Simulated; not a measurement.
**revPBE/6-31G(d) (spherical functions) run of C5H8O2 (acetylacetone (keto form))**

Aim: the electronic atomisation energy of C5H8O2 (acetylacetone (keto form)) at revPBE/6-31G* (spherical functions), from 4 runs. 

Program for the calculation: unnamed code.

34 further runs of the same task are left out: 34 set aside as unsound or not needed. Runs told in other sessions of the task aren't counted.

### 1 Starting point

C5H8O2: 15 atoms, total charge 0, spin state singlet. As SMILES, `CC(=O)CC(C)=O`. The shape is that of a PBE0-D4/def2-TZVP optimisation. This is one conformer, not always the lowest.

Bond lengths: C1–C2 1.498 Å, C2–O3 1.205 Å, C2–C4 1.523 Å, C4–C5 1.523 Å, C5–C6 1.498 Å, C5–O7 1.205 Å, C1–H8 1.094 Å, C1–H9 1.088 Å, C1–H10 1.094 Å, C4–H11 1.090 Å, C4–H12 1.090 Å, C6–H13 1.094 Å, C6–H14 1.094 Å, C6–H15 1.088 Å. Some angles: C1–C2–O3 123.4°, C1–C2–C4 115.8°, O3–C2–C4 120.8°, C2–C4–C5 107.1°, C4–C5–C6 115.8°, C4–C5–O7 120.7°, C6–C5–O7 123.4°, C2–C1–H8 109.3°, C2–C1–H9 110.4°, C2–C1–H10 109.8°.

### 2 The energy at revPBE/6-31G(d) (spherical functions)

run.yaml

```yaml
crystal:
  periodic: [false, false, false]
  atoms:
    - {symbol: C, position_ang: [-0.101350, -2.176260, 0.459350]}
    - {symbol: C, position_ang: [-0.292840, -1.066230, -0.528460]}
    - {symbol: O, position_ang: [-1.249500, -0.984600, -1.256160]}
    - {symbol: C, position_ang: [0.782500, 0.012620, -0.531700]}
    - {symbol: C, position_ang: [0.360910, 1.067960, 0.482600]}
    - {symbol: C, position_ang: [-0.513090, 2.165850, -0.042170]}
    - {symbol: O, position_ang: [0.689740, 0.977840, 1.638090]}
    - {symbol: H, position_ang: [0.759330, -2.781860, 0.159210]}
    - {symbol: H, position_ang: [-0.990850, -2.801430, 0.505780]}
    - {symbol: H, position_ang: [0.134290, -1.760140, 1.442950]}
    - {symbol: H, position_ang: [0.837130, 0.435500, -1.534790]}
    - {symbol: H, position_ang: [1.744330, -0.394160, -0.219670]}
    - {symbol: H, position_ang: [-1.331490, 1.739380, -0.629090]}
    - {symbol: H, position_ang: [0.068180, 2.795240, -0.723080]}
    - {symbol: H, position_ang: [-0.897290, 2.770290, 0.777130]}
basis:
  gaussian:
    orbitals: 6-31G_st_-spherical.json
output: {orbitals: {seedname: orbitals}}
accuracy: high
hamiltonian:
  xc: {name: revPBE}
```

The basis set 6-31G* is read from a file made from the Basis Set Exchange's data (not shown).

Command:

```bash
$ dft run run.yaml --threads 1 --pin off --max-ram 3480MiB --events-out events.jsonl --progress --plain --runs-dir runs
```

The program printed:

```text
Warning: RAYON_NUM_THREADS=1 ignored (pool sized by the plan → 1); use --threads N
Functional definition: revPBE
  name "revPBE"
  parameter kappa = 1.245
  parameter beta = 0.06672455060314922
  exchange = pbe_x(kappa = kappa, mu = beta*pi^2/3)
  correlation = pbe_c(beta = beta)
2834 factors; integrals over basis functions are off by at most 4.3e-9 eV
mean field evaluation 1: about -9394.5417 eV, gradient 7.5e1 eV
mean field evaluation 2: about -9375.4770 eV, gradient 1.2e2 eV
mean field evaluation 4: about -9406.5042 eV, gradient 4.2e0 eV
mean field evaluation 8: about -9406.5333 eV, gradient 1.1e-1 eV
mean field evaluation 16: about -9406.5334 eV, gradient 3.1e-5 eV
mean field -9406.53336849 eV, -345.6837253147 hartree, gradient 9.1e-9 eV, S^2 0.000000; 0 other end points of the search recorded, 0 dependent functions left out
reference -9406.53337156 eV, -345.6837254274 hartree; 27, 27 occupied and 87, 87 virtual orbitals, 2834 factors
Total energy: -9406.53337156 eV, -345.6837254274 hartree
```

Wall time 14 s (1 thread of Arm Neoverse V1, shared host); peak memory 0.39 GiB.

### 3 The C atom, same level

input.yaml

```yaml
crystal:
  periodic: [false, false, false]
  atoms:
    - {symbol: C, position_ang: [0.000000, 0.000000, 0.000000]}
basis:
  gaussian: {orbitals: 6-31G_st_-spherical.json}
magnetization: {spin_polarized: true, initial_magnetization: 2}
hamiltonian: {xc: {name: revPBE}}
accuracy: high
```

The basis set 6-31G* is read from a file made from the Basis Set Exchange's data (not shown).

Run the same way, it converges to -37.83147 Eh (log not shown).

### 4 The H atom, same level

job.yaml

```yaml
basis:
  gaussian:
    orbitals: "6-31G*"
crystal:
  periodic: [false, false, false]
  atoms:
    - {symbol: H, position_ang: [0.000000, 0.000000, 0.000000]}
accuracy: high
hamiltonian:
  xc: {name: revPBE}
magnetization:
  spin_polarized: true
  initial_magnetization: 1
```

Run the same way, it converges to -0.50194 Eh (log not shown).

### 5 The O atom, same level

in.yaml

```yaml
crystal:
  periodic: [false, false, false]
  atoms:
    - {symbol: O, position_ang: [0.000000, 0.000000, 0.000000]}
basis:
  gaussian: {orbitals: 6-31G_st_-spherical.json}
magnetization: {spin_polarized: true, initial_magnetization: 2}
hamiltonian: {xc: {name: revPBE}}
accuracy: high
```

The basis set 6-31G* is read from a file made from the Basis Set Exchange's data (not shown).

Command:

```bash
$ dft run in.yaml --threads 1 --pin off --max-ram 3480MiB --events-out events.jsonl --progress --plain --runs-dir runs
```

The program printed (excerpt; [...] marks lines left out):

```text
Warning: RAYON_NUM_THREADS=1 ignored (pool sized by the plan → 1); use --threads N
[... 6 set-up lines as earlier in the session ...]
96 factors; integrals over basis functions are off by at most 1.3e-9 eV
mean field evaluation 1: about -2041.6026 eV, gradient 6.9e0 eV
mean field evaluation 2: about -2041.6692 eV, gradient 5.6e0 eV
mean field evaluation 4: about -2041.7879 eV, gradient 4.4e-3 eV
mean field evaluation 8: about -2041.7876 eV, gradient 9.0e-5 eV
mean field evaluation 16: about -2041.7875 eV, gradient 9.9e-2 eV
mean field -2041.78756407 eV, -75.0343090062 hartree, gradient 1.7e-9 eV, S^2 2.001944; 1 other end points of the search recorded, 0 dependent functions left out
reference -2041.78756481 eV, -75.0343090335 hartree; 5, 3 occupied and 9, 11 virtual orbitals, 96 factors
Total energy: -2041.78756481 eV, -75.0343090335 hartree
```

Run time: 0.44 s. Hardware: 1 thread of Arm Neoverse V1, shared host.

### 6 Summary of results

At revPBE/6-31G* (spherical functions):

```
                     quantity          value
       molecule: total energy  -345.68373 Eh
        molecule: HOMO energy       -5.38 eV
        molecule: LUMO energy       -1.89 eV
      molecule: HOMO–LUMO gap        3.48 eV
         C atom: total energy   -37.83147 Eh
                 C atom: ⟨S²⟩          2.002
         H atom: total energy    -0.50194 Eh
                 H atom: ⟨S²⟩          0.750
         O atom: total energy   -75.03431 Eh
                 O atom: ⟨S²⟩          2.002
electronic atomisation energy      66.458 eV
```

Taking the molecule apart into free atoms costs 66.46 eV (6412 kJ/mol), before zero-point energy and without spin-orbit coupling.
